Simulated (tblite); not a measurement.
# C7H15B: the cost of one run

Programs: tblite 0.8.0 and PySCF 2.14.0, with density-fitted response routines of our own. Each step states its level of theory. These are calculated values for one molecule in the gas phase, unless marked as measured. Atoms are numbered from 0 throughout.

### 1 Starting geometry

23 atoms, charge 0, multiplicity 1; geometry from: force field or distance geometry start.

Bonds of the start (Å): C0–C1 1.35, C1–C2 1.48, C1–C3 1.49, C3–C4 1.50, C4–B5 1.56, B5–C6 1.60, B5–C7 1.56, C0–H8 1.08, C0–H9 1.09, C2–H10 1.11, C2–H11 1.10, C2–H12 1.11, C3–H13 1.10, C3–H14 1.13, C4–H15 1.13, C4–H16 1.12, C6–H17 1.12, C6–H18 1.11, C6–H19 1.12, C7–H20 1.11, C7–H21 1.10, C7–H22 1.12.

### 2 Geometry optimisation with GFN2-xTB

What the job is given:

```
{"job": {"kind": "relax", "xc": "GFN2-xTB", "basis": "xTB"}, "charge": 0, "multiplicity": 1}
C      2.776100    -0.901500     0.740100
C      1.724000    -0.303500     0.135200
C      1.436000     1.082400     0.578800
C      0.936800    -1.025700    -0.898100
C     -0.506700    -1.200600    -0.538300
B     -1.320600     0.116600    -0.332500
C     -2.304200     0.165200     0.931500
C     -1.533900     1.249600    -1.390500
H      3.324400    -0.344700     1.489000
H      3.047000    -1.924300     0.481800
H      0.507500     1.033100     1.193500
H      2.211500     1.506400     1.230000
H      1.206300     1.708200    -0.313600
H      1.124800    -0.635100    -1.904600
H      1.375000    -2.064600    -0.890900
H     -0.970800    -1.713900    -1.426100
H     -0.654400    -1.942000     0.291600
H     -2.453400    -0.868000     1.345200
H     -3.255500     0.640100     0.614600
H     -1.829200     0.851600     1.677500
H     -1.315400     2.272000    -1.028900
H     -0.901200     1.069800    -2.278000
H     -2.628800     1.256000    -1.619900
```

On the command line:

```console
$ OMP_NUM_THREADS=1 python probes_run.py task.json out
```

This one command runs all jobs of the session in turn.

Q: Estimate the wall time and peak memory of this first job on 1 thread of Intel Xeon at 2.50GHz, shared host.

About 3.4 s, with a peak of 0.18 GiB.
